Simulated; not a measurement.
# BaNb: one candidate of a structure search, part 3 of 4

Where does this trial cell of BaNb go when cell and atoms are let free?

DFT PBE, scalar-relativistic, plane waves, PAW. Earlier steps stand in the parts before.

### Step 6. Relaxing again on a mesh for the new cell

File input.yaml:

```yaml
crystal:
  lattice:
    - [0.0, 3.4675797909, 3.4675797909]
    - [3.4675797909, 0.0, 3.4675797909]
    - [3.4675797909, 3.4675797909, 0.0]
  atoms:
    - { symbol: Ba, position: [0.0, 0.0, 0.0], spin: 0.27 }
    - { symbol: Nb, position: [0.5, 0.5, 0.5], spin: 3.26 }
basis:
  ecutwfc: 420
kpoints:
  mp_grid: { grid: [14, 14, 14] }
hamiltonian:
  xc: pbe
scf:
  occupations: { method: gaussian, width: 0.1 }
output:
  forces: true
  stress: true
  eigenvalues: true
  populations: true
  write_density: true
  write_potential: true
  elf: true
  volumetric_format: npy
magnetization:
  spin_polarized: true
relax:
  adjacent_minimum: "off"
  f_tol: 0.01
  max_steps: 80
  cell: { stress_tol: 0.05 }
```

Run with:

```
$ dft run input.yaml --threads 1 --pin off --max-ram 2560MiB --backend cpu --events-out ev --progress --plain --runs-dir out
```

What it wrote:

```text
Warning: RAYON_NUM_THREADS=1 ignored (pool sized by the plan → 1); use --threads N
Engine: dft, x86_64-unknown-linux-gnu
Pseudopotentials: kind: paw
Pseudopotential: Ba, paw, valence charge 10, recommended cutoff 420 eV (normal), Ba.paw
Pseudopotential: Nb, paw, valence charge 13, recommended cutoff 420 eV (normal), Nb.paw
Functional definition: PBE
  parameter kappa = 0.804
  parameter beta = 0.06672455060314922
  exchange = pbe_x(kappa = kappa, mu = beta*pi^2/3)
  correlation = pbe_c(beta = beta)
Crystal: 2 atoms, lattice volume = 83.389 Å³
Basis set: ecut = 420 eV, 1639 PW (Γ), exchange–correlation on 72×72×72 points (8 copies of the dense FFT grid, shifted against one another)
Bands: 18, of which v1, the nominal top of the filled ones, is band 12 counted from 1 (11 counted from 0)
Symmetry: 48 space group operations
Space group: Fm-3m (ITA 225), of the structure as read, at distance tolerance 4.4e-5 Å
Magnetic group: BNS 225.116 (UNI 1618), of the structure as read, at distance tolerance 4.4e-5 Å
k-points: 104 of 2744
Non-local potential: Ba, projectors of the file, l = 0: 3, l = 1: 2, l = 2: 2, l = 3: 2
Non-local potential: Nb, projectors of the file, l = 0: 3, l = 1: 2, l = 2: 2, l = 3: 1
PAW form: soft (Blöchl's): semilocal exchange-correlation on the pseudo side does not see the compensation charge
PAW one-centre angular grid: Ba, 194 points (default); XC on 64 Gauss nodes
PAW one-centre angular grid: Nb, 590 points (default); XC on 64 Gauss nodes
Initial density: superposition of atomic densities (chi_scale 0.1, normalization cell)
Starting moments: Σ|m| = 3.53 μB on 2 of 2 sites
Initial wavefunctions: pseudopotential atomic-orbital guess
Functional: x = pbe(κ = 0.804, μ = 0.2195149727645171), c = pbe(β = 0.06672455060314922)
SCF iter   1: F=—  HF=-10497.854401 eV  |F-HF|=—  |Δ(HF+E_count)|=         —  Δρ=2.07e-2 (↑2.07e-2 ↓7.99e-3)  dr2=1.33e0  dr2_m=5.48e-2  M=3.534 μB ∫|m|=3.534 μB  β_m=0.30  ethr=3.10e-3  ⟨swp⟩=7.5  Hψ=23953  notcnv=0
Mixer restart at iter 1: flushing history
preconditioner: auto → Kerker (q_TF=auto, 2.201 Å⁻¹)  [metal: Δε(μ)=0.003 eV  Ē_g=8.754 eV  σ=0.100 eV  W_gap=0.02  n_scr=14 (ndim 8)  ℏωp=14.7 eV  f_vac=0.000  D(μ)=6.02/eV (n_scr^D=58)]
spin=Collinear: Kerker preconditioning applied to the charge; magnetization (m = ρ↑ − ρ↓) channel mixes plain (no charge-response kernel on spin).
SCF iter   2: F=—  HF=-10497.857211 eV  |F-HF|=—  |Δ(HF+E_count)|=   2.81e-3  Δρ=1.35e-2 (↑1.35e-2 ↓6.50e-3)  dr2=6.18e-1  dr2_m=2.45e-2  M=3.527 μB ∫|m|=3.528 μB  β_m=0.59  ethr=3.10e-3  ⟨swp⟩=2.2  Hψ=6521  notcnv=0  defer=165
SCF iter   3: F=—  HF=-10497.767323 eV  |F-HF|=—  |Δ(HF+E_count)|=   8.99e-2  Δρ=4.06e-3 (↑4.06e-3 ↓2.14e-3)  dr2=1.20e-2  dr2_m=4.20e-3  M=3.534 μB ∫|m|=3.540 μB  β_m=0.79  ethr=2.69e-3  ⟨swp⟩=3.0  Hψ=6590  notcnv=0  defer=178
SCF iter   4: F=—  HF=-10497.808253 eV  |F-HF|=—  |Δ(HF+E_count)|=         —  Δρ=3.96e-3 (↑3.96e-3 ↓2.15e-3)  dr2=1.12e-2  dr2_m=6.69e-3  M=3.785 μB ∫|m|=3.789 μB  β_m=0.79  ethr=5.23e-5  ⟨swp⟩=2.0  Hψ=7894  notcnv=0  defer=183
Mixer restart at iter 4: flushing history
SCF iter   5: F=—  HF=-10497.814315 eV  |F-HF|=—  |Δ(HF+E_count)|=   6.06e-3  Δρ=2.25e-3 (↑2.25e-3 ↓1.25e-3)  dr2=5.07e-3  dr2_m=2.06e-3  M=3.903 μB ∫|m|=3.906 μB  β_m=0.90  ethr=4.87e-5  ⟨swp⟩=2.1  Hψ=5133  notcnv=0  defer=184
SCF iter   6: F=—  HF=-10497.816980 eV  |F-HF|=—  |Δ(HF+E_count)|=   2.66e-3  Δρ=5.71e-4 (↑5.71e-4 ↓3.17e-4)  dr2=1.98e-4  dr2_m=1.09e-4  M=4.064 μB ∫|m|=4.065 μB  β_m=0.95  ethr=2.20e-5  ⟨swp⟩=2.6  Hψ=6903  notcnv=0  defer=184
SCF iter   7: F=—  HF=-10497.817725 eV  |F-HF|=—  |Δ(HF+E_count)|=   7.46e-4  Δρ=4.04e-4 (↑4.04e-4 ↓2.57e-4)  dr2=1.13e-4  dr2_m=7.64e-5  M=4.088 μB ∫|m|=4.089 μB  β_m=0.97  ethr=8.62e-7  ⟨swp⟩=2.0  Hψ=6245  notcnv=0  defer=184
SCF iter   8: F=—  HF=-10497.817918 eV  |F-HF|=—  |Δ(HF+E_count)|=   1.93e-4  Δρ=5.53e-5 (↑5.53e-5 ↓5.29e-5)  dr2=4.92e-6  dr2_m=1.36e-6  M=4.129 μB ∫|m|=4.129 μB  β_m=0.99  ethr=4.91e-7  ⟨swp⟩=2.0  Hψ=6139  notcnv=0  defer=184
SCF iter   9: F=—  HF=-10497.817931 eV  |F-HF|=—  |Δ(HF+E_count)|=   1.30e-5  Δρ=1.88e-5 (↑6.04e-6 ↓1.88e-5)  dr2=8.33e-7  dr2_m=6.08e-8  M=4.138 μB ∫|m|=4.138 μB  β_m=0.99  ethr=2.14e-8  ⟨swp⟩=2.1  Hψ=6254  notcnv=0  defer=184
SCF iter  10: F=—  HF=-10497.817932 eV  |F-HF|=—  |Δ(HF+E_count)|=   1.28e-6  Δρ=4.45e-6 (↑3.63e-6 ↓4.45e-6)  dr2=7.61e-8  dr2_m=1.40e-9  M=4.137 μB ∫|m|=4.138 μB  β_m=1.00  ethr=3.62e-9  ⟨swp⟩=2.0  Hψ=4906  notcnv=0  defer=184
SCF iter  11: F=—  HF=-10497.817932 eV  |F-HF|=—  |Δ(HF+E_count)|=   1.99e-8  Δρ=9.21e-6 (↑9.21e-6 ↓3.68e-6)  dr2=1.13e-7  dr2_m=2.79e-8  M=4.138 μB ∫|m|=4.138 μB  β_m=1.00  ethr=3.31e-10  ⟨swp⟩=2.3  Hψ=5379  notcnv=0  defer=184
SCF iter  12: F=-10497.817932 eV  HF=-10497.817932 eV  |F-HF|=8.00e-9  |Δ(HF+E_count)|=   1.69e-8  Δρ=3.46e-6 (↑3.46e-6 ↓1.30e-6)  dr2=1.49e-8  dr2_m=3.71e-9  M=4.137 μB ∫|m|=4.137 μB  ethr=3.31e-10  ⟨swp⟩=9.9  Hψ=26617  notcnv=0
SCF 1 converged in 12 iterations: F = -10497.817932 eV  dr2 = 1.49e-8
relax step   1: F+E_penalty+E_count = -10497.81793248 eV  Δ(F+E_penalty+E_count) = +0.000e0 eV  max|allowed force component| = 4.059e-29 eV/Å  Δτ_max = 0.0000 Å  P = -0.006 GPa  Ω = 83.389 Å³  (12 SCF iters, dr2 threshold 1.00e-7 eV, accepted)
Initial density: handed on by an earlier stage of this run
Starting moments: Σ|m| = 3.53 μB on 2 of 2 sites; this step starts from the density that it was given
Initial wavefunctions: pseudopotential atomic-orbital guess (no wavefunctions were taken with the density)
iter 1 solved again at ethr=8.43e-9 eV; its pass at ethr=3.10e-3 eV (dr2=1.94e-6 eV) is discarded
SCF iter   1: F=—  HF=-10497.817932 eV  |F-HF|=—  |Δ(HF+E_count)|=         —  Δρ=1.29e-6 (↑1.29e-6 ↓8.52e-7)  dr2=7.30e-10  dr2_m=7.84e-10  M=4.137 μB ∫|m|=4.137 μB  β_m=0.65  ethr=8.43e-9  ⟨swp⟩=3.9  Hψ=37296  notcnv=0
preconditioner: auto → Kerker (q_TF=auto, 1.921 Å⁻¹)  [metal: Δε(μ)=0.004 eV  Ē_g=8.661 eV  σ=0.100 eV  W_gap=0.02  n_scr=14 (ndim 8)  ℏωp=14.7 eV  f_vac=0.000  D(μ)=5.05/eV (n_scr^D=58)]
spin=Collinear: Kerker preconditioning applied to the charge; magnetization (m = ρ↑ − ρ↓) channel mixes plain (no charge-response kernel on spin).
SCF iter   2: F=—  HF=-10497.817932 eV  |F-HF|=—  |Δ(HF+E_count)|=   2.49e-9  Δρ=1.07e-6 (↑1.07e-6 ↓6.27e-7)  dr2=6.96e-10  dr2_m=4.90e-10  M=4.137 μB ∫|m|=4.137 μB  β_m=0.65  ethr=3.17e-12  ⟨swp⟩=3.0  Hψ=6766  notcnv=0
SCF iter   3: F=—  HF=-10497.817932 eV  |F-HF|=—  |Δ(HF+E_count)|=   3.52e-9  Δρ=5.53e-7 (↑5.53e-7 ↓3.02e-7)  dr2=5.73e-10  dr2_m=1.01e-10  M=4.137 μB ∫|m|=4.137 μB  β_m=0.82  ethr=3.02e-12  ⟨swp⟩=2.1  Hψ=6163  notcnv=0
SCF iter   4: F=—  HF=-10497.817932 eV  |F-HF|=—  |Δ(HF+E_count)|=  7.06e-10  Δρ=1.91e-7 (↑1.91e-7 ↓1.23e-7)  dr2=1.49e-11  dr2_m=1.51e-11  M=4.137 μB ∫|m|=4.137 μB  β_m=0.84  ethr=2.49e-12  ⟨swp⟩=2.1  Hψ=6047  notcnv=0
SCF iter   5: F=—  HF=-10497.817932 eV  |F-HF|=—  |Δ(HF+E_count)|=  5.46e-12  Δρ=7.75e-8 (↑7.75e-8 ↓2.78e-8)  dr2=1.27e-11  dr2_m=1.12e-12  M=4.137 μB ∫|m|=4.137 μB  β_m=0.92  ethr=1.00e-12  ⟨swp⟩=2.0  Hψ=4573  notcnv=0
SCF iter   6: F=—  HF=-10497.817932 eV  |F-HF|=—  |Δ(HF+E_count)|=  5.28e-11  Δρ=2.97e-8 (↑2.97e-8 ↓2.06e-8)  dr2=2.36e-12  dr2_m=1.61e-13  M=4.137 μB ∫|m|=4.137 μB  β_m=0.96  ethr=1.00e-12  ⟨swp⟩=2.0  Hψ=4248  notcnv=0
SCF iter   7: F=-10497.817932 eV  HF=-10497.817932 eV  |F-HF|=3.64e-12  |Δ(HF+E_count)|=  7.28e-12  Δρ=1.25e-8 (↑1.25e-8 ↓5.91e-9)  dr2=3.73e-13  dr2_m=3.25e-14  M=4.137 μB ∫|m|=4.137 μB  ethr=1.00e-12  ⟨swp⟩=4.4  Hψ=15690  notcnv=0
SCF 2 converged in 7 iterations: F = -10497.817932 eV  dr2 = 3.73e-13
relax step   2: F+E_penalty+E_count = -10497.81793249 eV  Δ(F+E_penalty+E_count) = -1.122e-8 eV  max|allowed force component| = 2.156e-29 eV/Å  Δτ_max = 0.0000 Å  P = -0.006 GPa  Ω = 83.389 Å³  stress off target by 5.97e-3 GPa  SCF on the basis re-selected at this cell (its energy is not comparable with the rows above)  (7 SCF iters)
basis re-selected at this cell: Δ(F+E_penalty+E_count) = -1.122e-8 eV, ΔP = +0.000 GPa vs the last step (what re-selecting the basis moved, of the pressure what is left beyond the Pulay correction that the steps carried, after the strain that the cell walked since its last selection, with what the two solves' SCF thresholds leave and, on support functions, any second-order correction that the steps lacked; it is no measure of the basis error at this ecutwfc). This SCF's stress stands 5.97e-3 GPa from its target on what of the cell is left free (relax.cell.stress_tol is 5.00e-2 GPa) and its largest allowed force component is 2.16e-29 eV/Å (relax.f_tol is 1.00e-2 eV/Å): within both
SCF converged after 7 iterations
Magnetization: 4.1370 μB (13.5685 up, 9.4315 down)
Absolute magnetization: 4.1375 μB (∫|ρ↑−ρ↓|, with the PAW one-centre terms)
Spin contamination: 0.0436 ħ² per cell (⟨S²⟩ above its minimum at these occupations)
Per-site moments (μB) at R_I (Å): [(0.2468390624478238, 1.4303766637462498), (2.9622794406629795, 1.4303766637462498)]
Free energy (F): -10497.817932 eV
Harris-Foulkes:  -10497.817932 eV  (|F-HF|=3.64e-12)
Internal energy: -10497.792683 eV  (E = F + TS)
E sigma→0 (E₀):  -10497.805308 eV
Entropy (-TS):   -0.025249 eV (-12.625 meV/atom)
Fermi energy:    7.613584 eV
--- Per-component energies (eV) ---
  E_band       = -255.353623
  E_kinetic    = 560.775359
  E_local      = -1542.163430  (includes V_loc(G=0)·N_el)
  E_nonlocal   = 183.057554
  E_hartree    = 516.237074
  E_xc         = -340.034363
  E_vxc        = -343.938202  (∫ρ·V_xc dr)
  E_paw        = -8301.126929  (= ΣΔE_a)
  E_vpaw       = -145.559078  (= ΣTr[D̂ρ^β])
  E_aug_tail   = 0.000006  (compensation charges beyond the density's cutoff)
  E_ewald      = -1574.537954
  E_smearing   = -0.025249  (= −TS)
  E_closure    = 0.000000  (closes the sum)
  Σ components = -10497.817932   (vs F -10497.817932, Δ=0.00e0)
--- Forces (eV/Å), atoms counted from 1 ---
  atom   1  Ba    -0.00000000     0.00000000     0.00000000
  atom   2  Nb     0.00000000     0.00000000     0.00000000
  max |Σ_I F_I| component: 4.10e-29 eV/Å
--- Stress (GPa, compression-positive) ---
       -0.005974      -0.000000       0.000000
       -0.000000      -0.005974       0.000000
        0.000000       0.000000      -0.005974
  P = ⅓ Tr σ = -0.0060 GPa (-0.060 kbar)
--- Band table (eV; the first three rows and the last of 208) ---
  k-point 0 ↑: bands = ["-47.6186", "-23.8403", "-23.8403", "-23.8403", "-20.0466", "-5.2488", "-5.2488", "-5.2488", "3.9989", "6.2615", "6.2615", "6.5261", "6.5261", "6.5261", "11.9594", "11.9594", "11.9594", "12.4946"]
  k-point 1 ↑: bands = ["-47.6186", "-23.8407", "-23.8403", "-23.8403", "-20.0455", "-5.2633", "-5.2523", "-5.2523", "4.0752", "6.2996", "6.2996", "6.5258", "6.5593", "6.5593", "11.5878", "11.8330", "11.8330", "12.4775"]
  k-point 2 ↑: bands = ["-47.6186", "-23.8419", "-23.8404", "-23.8404", "-20.0423", "-5.3032", "-5.2621", "-5.2621", "4.2985", "6.4115", "6.4115", "6.5294", "6.6559", "6.6559", "10.9302", "11.3754", "11.3754", "12.2360"]
  k-point 103 ↓: bands = ["-46.0331", "-22.0224", "-22.0217", "-22.0211", "-19.9116", "-5.2500", "-5.2233", "-5.2041", "7.5323", "7.6844", "7.9916", "8.6723", "9.4394", "9.8074", "10.2132", "10.6409", "11.0181", "12.6033"]
--- Relaxed structure (1 steps of the walk, 1 accepted, 1 SCFs on fresh bases) ---
  F+E_penalty+E_count = -10497.81793249 eV   max|allowed force component| = 2.156e-29 eV/Å   (the final SCF, on the basis selected at the relaxed cell)
  cell:  # Å, volume = 83.3891 Å³
    - [0.0, 3.4675797909, 3.4675797909]
    - [3.4675797909, 0.0, 3.4675797909]
    - [3.4675797909, 3.4675797909, 0.0]
  atoms:
    - { symbol: Ba, position: [0.0, 0.0, 0.0] }
    - { symbol: Nb, position: [0.5, 0.5, 0.5] }
--- Löwdin populations: 2 sites ---
  site symbol       q [e]    m [muB]
     0     Ba      8.7434     0.0130
     1     Nb     13.7310     3.9384
  spilling = 0.022855 (of n_electrons = 23.000000)
```

It took 22 s on 1 thread of Intel Xeon 6975P-C (Granite Rapids), shared host; peak memory 0.66 GiB.

The steps of the relaxation:

| step | E - E(step 1) (eV/cell) | largest force component (eV/Å) | pressure (GPa) | volume (Å³) |
| --- | --- | --- | --- | --- |
| 1 | 0.0000 | 0.0000 | -0.01 | 83.39 |
| 2 | 0.0000 | 0.0000 | -0.01 | 83.39 |

Step 1 is the start. Step 2 repeats the geometry before it on a plane-wave basis chosen anew for that cell, so its energy need not be comparable with the rows above.

Lengths and angles in the start's conventional setting:

|  | before | after | change |
| --- | --- | --- | --- |
| a (Å) | 6.935 | 6.935 | 0.0 % |
| b (Å) | 6.935 | 6.935 | 0.0 % |
| c (Å) | 6.935 | 6.935 | 0.0 % |
| volume (Å³/atom) | 41.69 | 41.69 | 0.0 % |
| shortest distance (Å) | 3.468 | 3.468 | 0.0 % |
| space group (0.01 Å) | Fm-3m | Fm-3m | same |

Forces and stress were held to the start's 48 operations: a distortion of lower symmetry was not tested.

Per atom:

```
atom  moment in the atom's sphere (μB)  Löwdin electrons
 Ba1                              0.25              8.74
 Nb2                              2.96             13.73
```

The Löwdin counts miss 0.53 of the 23 electrons, which the atomic orbitals do not span, so they are no charges.

The maps below are laid out on this run's own conventional cell (a, b, c = 6.935, 6.935, 6.935 Å).

Density in a lattice plane of the grid's cell (edges 6.94 and 6.94 Å, at 0.000 of the third edge), which holds Ba and Nb.

Ten even steps from ' ' (0.05 e/Å³) to '@' (5.05 e/Å³):
```
..::::..          ..++@@@@@@++..          ..::::
::::..              ..==++==..              ..::
....                    ..                    ..
                                                
                                                
                                                
..                    ......                    
++==..              ..::::::..              ..==
@@@@++..          ..::::..::::..          ..++@@
%%@@##::          ::::..  ..::::          ::##@@
@@@@++..          ..::::..::::..          ..++@@
++==..              ..::::::..              ..==
..                    ......                    
                                                
                                                
                                                
....                    ..                    ..
::::..              ..==++==..              ..::
..::::..          ..++@@@@@@++..          ..::::
  ..::::          ::##@@%%@@##::          ::::..
```
Columns run along the first of these edges and rows up along the second, over one cell in 24 and 20 even steps from the bottom left corner. Atoms in the plane (fractional): Ba at (0.00, 0.00), Ba at (0.50, 0.50), Nb at (0.00, 0.50), Nb at (0.50, 0.00).

ELF in the same plane.

Ten even steps from '0' (0.04) to '9' (0.86):
```
149972123687678632127994
999841122368886322114899
987410233234543233201478
331101233322322333210113
111122222111111122222111
322333210113331101233322
543233201478987410233234
886322114899999841122368
678632127994149972123687
059732128970007982123795
678632127994149972123687
886322114899999841122368
543233201478987410233234
322333210113331101233322
111122222111111122222111
331101233322322333210113
987410233234543233201478
999841122368886322114899
149972123687678632127994
007982123795059732128970
```
Columns run along the first of these edges and rows up along the second, over one cell in 24 and 20 even steps from the bottom left corner. Atoms in the plane (fractional): Ba at (0.00, 0.00), Ba at (0.50, 0.50), Nb at (0.00, 0.50), Nb at (0.50, 0.00).

Both are smooth fields of the valence electrons: close to the nuclei they are not physical.

Spin density (up less down) in a lattice plane of the grid's cell (edges 6.94 and 6.94 Å, at 0.000 of the third edge), which holds Ba and Nb.

Ten even steps from '0' (0.00 e/Å³) to '9' (0.57 e/Å³):
```
000000012588988521000000
000000001257975210000000
000000000123432100000000
000000000011111000000000
000000000000000000000000
111000000000000000000011
432100000000000000000123
975210000000000000001257
988521000000000000012588
999731000000000000013799
988521000000000000012588
975210000000000000001257
432100000000000000000123
111000000000000000000011
000000000000000000000000
000000000011111000000000
000000000123432100000000
000000001257975210000000
000000012588988521000000
000000013799999731000000
```
Columns run along the first of these edges and rows up along the second, over one cell in 24 and 20 even steps from the bottom left corner. Atoms in the plane (fractional): Ba at (0.00, 0.00), Ba at (0.50, 0.50), Nb at (0.00, 0.50), Nb at (0.50, 0.00).

(Continued in part 4 of 4.)
